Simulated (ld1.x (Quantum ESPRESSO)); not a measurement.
# Pseudopotential generation for gallium: TM, PBEsol

Task: generate the file, and judge it by its errors in other configurations, its logarithmic derivatives, its ghosts and its cutoff.

Method: ld1.x (Quantum ESPRESSO) 7.5, PBEsol, scalar-relativistic.

**1. Starting point**

Typed settings, in words:

- element: gallium (Ga, Z = 31)
- type: norm-conserving Troullier–Martins (Kleinman–Bylander form)
- frozen core: [Ar] 3d10
- valence charge: 3
- reference configuration: 4s1.75 4p1.25
- partial waves: 4p (bound): rc 2.70 bohr; 4d channel at 0.05 Ry: rc 2.25 bohr; 4s (bound): rc 1.50 bohr
- local potential: the s channel
- core correction: not asked for

An earlier all-electron run gives the scale for the radii.

All-electron outer shells of the reference configuration (PBEsol, scalar-relativistic, ld1.x):

| shell | level (eV) | outermost node (bohr) | outermost maximum (bohr) |
| --- | --- | --- | --- |
| 3p | -99.19 | 0.24 | 0.56 |
| 3d | -19.65 | – | 0.53 |
| 4s | -9.25 | 0.81 | 1.90 |
| 4p | -2.78 | 0.87 | 2.50 |

**2. Generating the potential**

Ga.in reads:

```
 &input
   title='Ga', zed=31., rel=1, dft='PBESOL', iswitch=3,
   config='[Ar] 3d10 4s1.75 4p1.25 4d-2',
   nld=3, rlderiv=2.95, eminld=-3.0, emaxld=5.0, deld=0.02
 /
 &inputp
   pseudotype=2, tm=.true., lloc=0,
   nlcc=.false.,
   file_pseudopw='Ga.UPF', file_wfcaegen='ae.wfc', file_wfcncgen='nc.wfc', file_beta='beta', file_chi='chi'
 /
3
4P  2  1   1.25   0.00  2.70  2.70  0.0
4D  3  2  -2.00   0.05  2.25  2.25  0.0
4S  1  0   1.75   0.00  1.50  1.50  0.0
 &test
   configts(1)='4s1.75 4p1.25'
 /
```

Command:

```console
ld1.x < Ga.in > Ga.out
```

What the program wrote to Ga.out (without the banner and most projector matrices):

```text
     Program LD1 v.7.5
     --------------------------- All-electron run ----------------------------

     Ga
     scalar relativistic calculation

     atomic number is 31.00
     dft =PBESOL   lsd =0 sic =0 latt =0  beta=0.20 tr2=1.0E-14
     Exchange-correlation= PBESOL
                           (   1   4  10   8   0   0   0)
     mesh =1205 r(mesh) = 101.09016 a.u. xmin = -7.00 dx = 0.01250
     1 Ry =  13.60569312 eV, c = 137.03599908

     n l     nl                  e(Ry)          e(Ha)          e(eV)
     1 0     1S 1( 2.00)      -751.2767      -375.6384    -10221.6406
     2 0     2S 1( 2.00)       -92.7330       -46.3665     -1261.6973
     2 1     2P 1( 6.00)       -80.7542       -40.3771     -1098.7173
     3 0     3S 1( 2.00)       -10.8987        -5.4493      -148.2841
     3 1     3P 1( 6.00)        -7.2902        -3.6451       -99.1885
     3 2     3D 1(10.00)        -1.4446        -0.7223       -19.6549
     4 0     4S 1( 1.75)        -0.6802        -0.3401        -9.2549
     4 1     4P 1( 1.25)        -0.2043        -0.1022        -2.7803

     final scf error:  2.9E-15 reached in  28 iterations

     Etot =   -3884.801676 Ry,   -1942.400838 Ha,  -52855.419444 eV

     Ekin =    3950.448212 Ry,    1975.224106 Ha,   53748.586076 eV
     Encl =   -9364.222809 Ry,   -4682.111404 Ha, -127406.741868 eV
     Eh   =    1676.868612 Ry,     838.434306 Ha,   22814.959746 eV
     Exc  =    -147.895692 Ry,     -73.947846 Ha,   -2012.223399 eV

     normalization and overlap integrals

     s(1S/1S) =  1.000000  <r> =   0.0486  <r2> =    0.0032  r(max) =   0.0319
     s(2S/2S) =  1.000000  <r> =   0.2180  <r2> =    0.0561  r(max) =   0.1833
     s(2P/2P) =  1.000000  <r> =   0.1908  <r2> =    0.0446  r(max) =   0.1464
     s(3S/3S) =  1.000000  <r> =   0.6524  <r2> =    0.4916  r(max) =   0.5647
     s(3P/3P) =  1.000000  <r> =   0.6795  <r2> =    0.5449  r(max) =   0.5647
     s(3D/3D) =  1.000000  <r> =   0.8098  <r2> =    0.8605  r(max) =   0.5305
     s(4S/4S) =  1.000000  <r> =   2.3273  <r2> =    6.2991  r(max) =   1.8984
     s(4P/4P) =  1.000000  <r> =   3.3342  <r2> =   13.3999  r(max) =   2.4993

     ------------------------ End of All-electron run ------------------------

     --------------------- Generating NC pseudopotential ---------------------

      Generating local pot.: lloc=0, matching radius rcloc =   1.5000

      Wfc   4P  rcut= 2.694  Using Troullier-Martins method

      Wfc   4D  rcut= 2.261  Using Troullier-Martins method

     ------------------- End of pseudopotential generation -------------------

     [... the all-electron block is printed once more ...]


     Computing logarithmic derivative in   2.95880
     Message from routine run_pseudo:
     Warning: convergence not achieved
     Computing logarithmic derivative in   2.95880
     Computing the partial wave expansion
       no projector for channel:   0
     R is outside the sphere for l=    1 j= 0.00
     R is outside the sphere for l=    2 j= 0.00

     ---------------------- Testing the pseudopotential ----------------------

     Ga
     scalar relativistic calculation

     atomic number is 31.00   valence charge is  3.00
     dft =PBESOL   lsd =0 sic =0 latt =0  beta=0.20 tr2=1.0E-14
     mesh =1205 r(mesh) = 101.09016 xmin = -7.00 dx = 0.01250

     n l     nl             e AE (Ry)        e PS (Ry)    De AE-PS (Ry)
     1 0     4S   1( 1.75)       -0.68022       -0.68022        0.00000
     2 1     4P   1( 1.25)       -0.20434       -0.20435        0.00000

     eps = 1.1E-12  iter =201

     Etot =   -3884.801676 Ry,   -1942.400838 Ha,  -52855.419444 eV
     Etotps =    -4.083113 Ry,      -2.041557 Ha,     -55.553589 eV

     Ekin =       1.494835 Ry,       0.747418 Ha,      20.338273 eV
     Encl =      -7.364948 Ry,      -3.682474 Ha,    -100.205223 eV
     Ehrt =       2.999722 Ry,       1.499861 Ha,      40.813303 eV
     Ecxc =      -1.218961 Ry,      -0.609480 Ha,     -16.584808 eV
     Epseu=       0.006238 Ry,       0.003119 Ha,       0.084867 eV

     ---------------------- End of pseudopotential test ----------------------
```

Wall time 3.8 s (1 thread of Neoverse-V1, shared host). This counts the later configuration tests of the new file too.

Partial waves on a coarse radial grid (AE all-electron, PS pseudo):

```tsv
r (bohr)	4p AE	4p PS	4s AE	4s PS
0.135	0.1200	0.0043	0.1903	0.0305
0.270	-0.0532	0.0170	-0.0267	0.0624
0.405	-0.1906	0.0379	-0.2782	0.0973
0.540	-0.2066	0.0664	-0.3037	0.1371
0.675	-0.1434	0.1018	-0.1775	0.1843
0.810	-0.0457	0.1432	0.0056	0.2420
0.945	0.0597	0.1894	0.1901	0.3131
1.080	0.1598	0.2391	0.3509	0.3979
1.215	0.2489	0.2906	0.4797	0.4903
1.350	0.3252	0.3420	0.5762	0.5770
1.485	0.3889	0.3913	0.6437	0.6437
1.620	0.4408	0.4367	0.6865	0.6865
1.755	0.4820	0.4765	0.7092	0.7092
1.890	0.5139	0.5093	0.7158	0.7158
2.025	0.5375	0.5347	0.7098	0.7098
2.160	0.5539	0.5527	0.6941	0.6941
2.295	0.5642	0.5638	0.6712	0.6712
2.430	0.5692	0.5691	0.6432	0.6432
2.565	0.5697	0.5696	0.6117	0.6117
2.700	0.5663	0.5663	0.5781	0.5781
2.835	0.5599	0.5599	0.5433	0.5433
2.970	0.5508	0.5508	0.5083	0.5083
3.105	0.5396	0.5396	0.4735	0.4735
3.240	0.5267	0.5267	0.4396	0.4396
3.375	0.5124	0.5124	0.4069	0.4069
3.510	0.4971	0.4971	0.3755	0.3755
```

**3. Configuration tests**

Ga.test.in reads:

```
 &input
   title='Ga', zed=31., rel=1, dft='PBESOL', iswitch=2,
   config='[Ar] 3d10 4s1.75 4p1.25 4d-2'
 /
 &test
   file_pseudo='Ga.UPF', nconf=8,
   configts(1)='4s1.75 4p1.25',
   configts(2)='4s2 4p1',
   configts(3)='4s2 4p0',
   configts(4)='4s1 4p0',
   configts(5)='4s2 4p1.3',
   configts(6)='4s1 4p1',
   configts(7)='4s0 4p3',
   configts(8)='4s1 4p2'
 /
```

Command:

```console
ld1.x < Ga.test.in > Ga.test.out
```

Ga.test.out, the pseudopotential blocks, each with the warnings that came before it:

```text
     Warning: convergence not achieved
     ---------------------- Testing the pseudopotential ----------------------

     Ga
     scalar relativistic calculation

     atomic number is 31.00   valence charge is  3.00
     dft =PBESOL   lsd =0 sic =0 latt =0  beta=0.20 tr2=1.0E-14
     mesh =1205 r(mesh) = 101.09016 xmin = -7.00 dx = 0.01250

     n l     nl             e AE (Ry)        e PS (Ry)    De AE-PS (Ry)
     1 0     4S   1( 1.75)       -0.68022       -0.68022        0.00000
     2 1     4P   1( 1.25)       -0.20434       -0.20435        0.00000

     eps = 2.7E-12  iter =201

     Etot =   -3884.801676 Ry,   -1942.400838 Ha,  -52855.419444 eV
     Etotps =    -4.083113 Ry,      -2.041557 Ha,     -55.553589 eV

     Ekin =       1.494835 Ry,       0.747418 Ha,      20.338273 eV
     Encl =      -7.364948 Ry,      -3.682474 Ha,    -100.205223 eV
     Ehrt =       2.999722 Ry,       1.499861 Ha,      40.813303 eV
     Ecxc =      -1.218961 Ry,      -0.609480 Ha,     -16.584808 eV
     Epseu=       0.006238 Ry,       0.003119 Ha,       0.084867 eV

     ---------------------- End of pseudopotential test ----------------------

     Warning: convergence not achieved
     ---------------------- Testing the pseudopotential ----------------------

     Ga
     scalar relativistic calculation

     atomic number is 31.00   valence charge is  3.00
     dft =PBESOL   lsd =0 sic =0 latt =0  beta=0.20 tr2=1.0E-14
     mesh =1205 r(mesh) = 101.09016 xmin = -7.00 dx = 0.01250

     n l     nl             e AE (Ry)        e PS (Ry)    De AE-PS (Ry)
     1 0     4S   1( 2.00)       -0.65871       -0.65896        0.00024
     2 1     4P   1( 1.00)       -0.18894       -0.18875       -0.00019

     eps = 2.3E-12  iter =201

     Etot =   -3884.919876 Ry,   -1942.459938 Ha,  -52857.027641 eV
     Etotps =    -4.201383 Ry,      -2.100692 Ha,     -57.162729 eV
     dEtot_ae =      -0.118200 Ry
     dEtot_ps =      -0.118270 Ry,   Delta E=       0.000069 Ry

     Ekin =       1.450216 Ry,       0.725108 Ha,      19.731190 eV
     Encl =      -7.476324 Ry,      -3.738162 Ha,    -101.720568 eV
     Ehrt =       3.064554 Ry,       1.532277 Ha,      41.695383 eV
     Ecxc =      -1.244702 Ry,      -0.622351 Ha,     -16.935028 eV
     Epseu=       0.004873 Ry,       0.002436 Ha,       0.066295 eV

     ---------------------- End of pseudopotential test ----------------------

     Warning: convergence not achieved
     ---------------------- Testing the pseudopotential ----------------------

     Ga
     scalar relativistic calculation

     atomic number is 31.00   valence charge is  3.00
     dft =PBESOL   lsd =0 sic =0 latt =0  beta=0.20 tr2=1.0E-14
     mesh =1205 r(mesh) = 101.09016 xmin = -7.00 dx = 0.01250

     n l     nl             e AE (Ry)        e PS (Ry)    De AE-PS (Ry)
     1 0     4S   1( 2.00)       -1.20258       -1.20483        0.00226
     2 1     4P   1( 0.00)       -0.66527       -0.66549        0.00023

     eps = 9.4E-12  iter =201

     Etot =   -3884.502444 Ry,   -1942.251222 Ha,  -52851.348190 eV
     Etotps =    -3.783877 Ry,      -1.891938 Ha,     -51.482264 eV
     dEtot_ae =       0.299232 Ry
     dEtot_ps =       0.299237 Ry,   Delta E=      -0.000005 Ry

     Ekin =       1.047183 Ry,       0.523591 Ha,      14.247647 eV
     Encl =      -5.583065 Ry,      -2.791532 Ha,     -75.961463 eV
     Ehrt =       1.633354 Ry,       0.816677 Ha,      22.222907 eV
     Ecxc =      -0.881348 Ry,      -0.440674 Ha,     -11.991355 eV

     ---------------------- End of pseudopotential test ----------------------

     Warning: convergence not achieved
     ---------------------- Testing the pseudopotential ----------------------

     Ga
     scalar relativistic calculation

     atomic number is 31.00   valence charge is  3.00
     dft =PBESOL   lsd =0 sic =0 latt =0  beta=0.20 tr2=1.0E-14
     mesh =1205 r(mesh) = 101.09016 xmin = -7.00 dx = 0.01250

     n l     nl             e AE (Ry)        e PS (Ry)    De AE-PS (Ry)
     1 0     4S   1( 1.00)       -1.91329       -1.90686       -0.00643  !
     2 1     4P   1( 0.00)       -1.29739       -1.29312       -0.00427

     eps = 4.6E-12  iter =201

     Etot =   -3882.949002 Ry,   -1941.474501 Ha,  -52830.212540 eV
     Etotps =    -2.230027 Ry,      -1.115013 Ha,     -30.341060 eV
     dEtot_ae =       1.852673 Ry
     dEtot_ps =       1.853087 Ry,   Delta E=      -0.000413 Ry

     Ekin =       0.601375 Ry,       0.300688 Ha,       8.182126 eV
     Encl =      -2.882939 Ry,      -1.441470 Ha,     -39.224386 eV
     Ehrt =       0.433888 Ry,       0.216944 Ha,       5.903340 eV
     Ecxc =      -0.382350 Ry,      -0.191175 Ha,      -5.202141 eV

     ---------------------- End of pseudopotential test ----------------------

     Warning: convergence not achieved
     ---------------------- Testing the pseudopotential ----------------------

     Ga
     scalar relativistic calculation

     atomic number is 31.00   valence charge is  3.00
     dft =PBESOL   lsd =0 sic =0 latt =0  beta=0.20 tr2=1.0E-14
     mesh =1205 r(mesh) = 101.09016 xmin = -7.00 dx = 0.01250

     n l     nl             e AE (Ry)        e PS (Ry)    De AE-PS (Ry)
     1 0     4S   1( 2.00)       -0.52589       -0.52597        0.00008
     2 1     4P   1( 1.30)       -0.07414       -0.07399       -0.00014

     eps = 6.2E-12  iter =201

     Etot =   -3884.958884 Ry,   -1942.479442 Ha,  -52857.558377 eV
     Etotps =    -4.240344 Ry,      -2.120172 Ha,     -57.692814 eV
     dEtot_ae =      -0.157209 Ry
     dEtot_ps =      -0.157230 Ry,   Delta E=       0.000022 Ry

     Ekin =       1.504322 Ry,       0.752161 Ha,      20.467344 eV
     Encl =      -7.909888 Ry,      -3.954944 Ha,    -107.619508 eV
     Ehrt =       3.487980 Ry,       1.743990 Ha,      47.456385 eV
     Ecxc =      -1.328314 Ry,      -0.664157 Ha,     -18.072632 eV
     Epseu=       0.005556 Ry,       0.002778 Ha,       0.075596 eV

     ---------------------- End of pseudopotential test ----------------------

     Warning: convergence not achieved
     ---------------------- Testing the pseudopotential ----------------------

     Ga
     scalar relativistic calculation

     atomic number is 31.00   valence charge is  3.00
     dft =PBESOL   lsd =0 sic =0 latt =0  beta=0.20 tr2=1.0E-14
     mesh =1205 r(mesh) = 101.09016 xmin = -7.00 dx = 0.01250

     n l     nl             e AE (Ry)        e PS (Ry)    De AE-PS (Ry)
     1 0     4S   1( 1.00)       -1.28250       -1.28141       -0.00109
     2 1     4P   1( 1.00)       -0.73138       -0.73259        0.00121

     eps = 6.8E-12  iter =201

     Etot =   -3883.958198 Ry,   -1941.979099 Ha,  -52843.943342 eV
     Etotps =    -3.239573 Ry,      -1.619787 Ha,     -44.076637 eV
     dEtot_ae =       0.843478 Ry
     dEtot_ps =       0.843540 Ry,   Delta E=      -0.000062 Ry

     Ekin =       1.275985 Ry,       0.637992 Ha,      17.360657 eV
     Encl =      -5.192475 Ry,      -2.596237 Ha,     -70.647220 eV
     Ehrt =       1.457537 Ry,       0.728768 Ha,      19.830800 eV
     Ecxc =      -0.787335 Ry,      -0.393667 Ha,     -10.712235 eV
     Epseu=       0.006715 Ry,       0.003357 Ha,       0.091362 eV

     ---------------------- End of pseudopotential test ----------------------

     ---------------------- Testing the pseudopotential ----------------------

     Ga
     scalar relativistic calculation

     atomic number is 31.00   valence charge is  3.00
     dft =PBESOL   lsd =0 sic =0 latt =0  beta=0.20 tr2=1.0E-14
     mesh =1205 r(mesh) = 101.09016 xmin = -7.00 dx = 0.01250

     n l     nl             e AE (Ry)        e PS (Ry)    De AE-PS (Ry)
     1 0     4S   1( 0.00)       -0.80807       -0.80241       -0.00566  !
     2 1     4P   1( 3.00)       -0.29572       -0.29518       -0.00054

     eps = 1.5E-15  iter =  9

     Etot =   -3883.935722 Ry,   -1941.967861 Ha,  -52843.637543 eV
     Etotps =    -3.221225 Ry,      -1.610612 Ha,     -43.826993 eV
     dEtot_ae =       0.865954 Ry
     dEtot_ps =       0.861889 Ry,   Delta E=       0.004065 Ry

     Ekin =       1.879045 Ry,       0.939522 Ha,      25.565704 eV
     Encl =      -6.684714 Ry,      -3.342357 Ha,     -90.950172 eV
     Ehrt =       2.661108 Ry,       1.330554 Ha,      36.206222 eV
     Ecxc =      -1.093448 Ry,      -0.546724 Ha,     -14.877119 eV
     Epseu=       0.016785 Ry,       0.008392 Ha,       0.228371 eV

     ---------------------- End of pseudopotential test ----------------------

     Warning: convergence not achieved
     ---------------------- Testing the pseudopotential ----------------------

     Ga
     scalar relativistic calculation

     atomic number is 31.00   valence charge is  3.00
     dft =PBESOL   lsd =0 sic =0 latt =0  beta=0.20 tr2=1.0E-14
     mesh =1205 r(mesh) = 101.09016 xmin = -7.00 dx = 0.01250

     n l     nl             e AE (Ry)        e PS (Ry)    De AE-PS (Ry)
     1 0     4S   1( 1.00)       -0.73917       -0.73748       -0.00169
     2 1     4P   1( 2.00)       -0.24653       -0.24671        0.00018

     eps = 1.7E-11  iter =201

     Etot =   -3884.438386 Ry,   -1942.219193 Ha,  -52850.476640 eV
     Etotps =    -3.720437 Ry,      -1.860219 Ha,     -50.619125 eV
     dEtot_ae =       0.363289 Ry
     dEtot_ps =       0.362676 Ry,   Delta E=       0.000613 Ry

     Ekin =       1.645940 Ry,       0.822970 Ha,      22.394150 eV
     Encl =      -7.055620 Ry,      -3.527810 Ha,     -95.996597 eV
     Ehrt =       2.833288 Ry,       1.416644 Ha,      38.548847 eV
     Ecxc =      -1.154609 Ry,      -0.577304 Ha,     -15.709252 eV
     Epseu=       0.010564 Ry,       0.005282 Ha,       0.143728 eV

     ---------------------- End of pseudopotential test ----------------------
```

Excitation and ionisation energies from 4s1.75 4p1.25, with the error of the potential. A star marks tests that logged a warning.

| valence configuration | charge | ΔE all-electron (eV) | error AE − PS (meV) |
| --- | --- | --- | --- |
| 4s2 4p1 * | 0 | -1.608 | +0.9 |
| 4s2 4p0 * | +1 | 4.071 | -0.1 |
| 4s1 4p0 * | +2 | 25.207 | -5.6 |
| 4s2 4p1.3 * | -0.3 | -2.139 | +0.3 |
| 4s1 4p1 * | +1 | 11.476 | -0.8 |
| 4s0 4p3 | 0 | 11.782 | +55 |
| 4s1 4p2 * | 0 | 4.943 | +8.3 |

**4. Scattering by logarithmic derivatives**

Taken from the files of the generation run. The phase is arctan(r·u′/u) with u = r·R, unwrapped, with energies in Ry. A pole is an energy at which the radial function vanishes at the test radius. The pseudo phase is shifted by a multiple of π to meet the all-electron one at the reference energy. Levels narrower than the energy grid can be missing from the poles. The last column is the largest difference on the grid between −1 and +1 Ry.

| channel | radius (bohr) | reference (Ry) | poles AE | poles PS | window around the reference with phases within 0.05 rad (Ry) | largest difference near zero (rad) |
| --- | --- | --- | --- | --- | --- | --- |
| s | 2.96 | -0.68 | -0.06 | -0.06, 4.79 | below 1.7 | 0.006 |
| p | 2.96 | -0.20 | 0.88 | 0.87 | below 3.1 | 0.001 |
| d | 2.96 | 0.05 | -1.43, 2.55 | 2.34 | -1.3 to 0.7 | 0.082 |

Phases (rad) along the scan:

```tsv
E (Ry)	d AE	d PS	p AE	p PS
-3.00	1.379	-1.758	1.358	1.358
-2.52	1.361	-1.773	1.334	1.334
-2.04	1.336	-1.792	1.299	1.298
-1.56	1.255	-1.819	1.242	1.242
-1.08	-1.841	-1.856	1.129	1.129
-0.60	-1.912	-1.916	0.789	0.789
-0.12	-2.028	-2.029	-0.669	-0.669
0.36	-2.314	-2.318	-1.378	-1.378
0.84	-3.306	-3.389	-1.562	-1.562
1.32	-4.265	-4.328	-1.661	-1.662
1.80	-4.545	-4.586	-1.750	-1.751
2.28	-4.666	-4.701	-1.871	-1.871
2.76	-4.744	-4.778	-2.129	-2.120
3.24	-4.811	-4.848	-3.046	-2.963
3.72	-4.889	-4.932	-4.133	-4.075
4.20	-5.018	-5.067	-4.434	-4.404
4.68	-5.366	-5.378	-4.552	-4.530
```

**5. Cutoff and ghost test in a Bessel basis**

This step uses the generator's waves and projectors in a separate script. Basis: spherical Bessel functions vanishing at 20 bohr, q² up to the cutoff; potential fixed at the reference.

All-electron valence levels (Ry): 4p -0.2043, 4s -0.6802. The lowest levels of each channel (Ry) by cutoff; the last column sums, over occupied levels, occupation times the distance from the level at 400 Ry. A positive value at high cutoff is not a bound level.

```tsv
cutoff (Ry)	p #1	d #1	s #1	f #1	Σ f·Δε (mRy)
8	-0.2027	0.0492	-0.6550	0.1031	46.2
12	-0.2041	0.0490	-0.6708	0.1031	16.7
18	-0.2043	0.0445	-0.6720	0.1031	14.5
25	-0.2043	-2.9329	-0.6752	0.1031	8.9
35	-0.2043	-5.7830	-0.6791	0.1031	2.0
45	-0.2043	-6.1468	-0.6794	0.1031	1.4
55	-0.2043	-6.2019	-0.6797	0.1031	1.0
70	-0.2044	-6.2119	-0.6801	0.1031	0.2
400	-0.2044	-6.2148	-0.6802	0.1031	0.0
```

The sum stays within 10 mRy from 25 Ry and within 1 mRy from 55 Ry. The sum leaves out empty levels, which can need more. Ghost test: ghost state, bound below the all-electron valence or empty levels of the same l: d at -84.6 eV.

**6. Results**

| quantity | value |
| --- | --- |
| cutoffs for 10 and 1 mRy, occupied levels | 25 Ry and 55 Ry |
| bound ghosts | d at -84.56 eV |
| largest test error (AE − PS) | +55 meV, for 4s0 4p3 |
| largest phase difference near zero energy, channels read | 0.082 rad |

A bound ghost (d) makes it unfit for use: electrons can fall into a state that the atom doesn't have. By total energies transferability is fair: the largest error is 55 meV on 11.8 eV, for 4s0 4p3. The potential is soft on the atom at that tolerance: the looser tolerance needs 25 Ry. The slowest occupied level is 4s: taken alone it needs 40 Ry to come within 1 mRy, against 10 Ry for 4p. Of the channels read, d scatters worst near zero energy, by up to 0.08 rad.
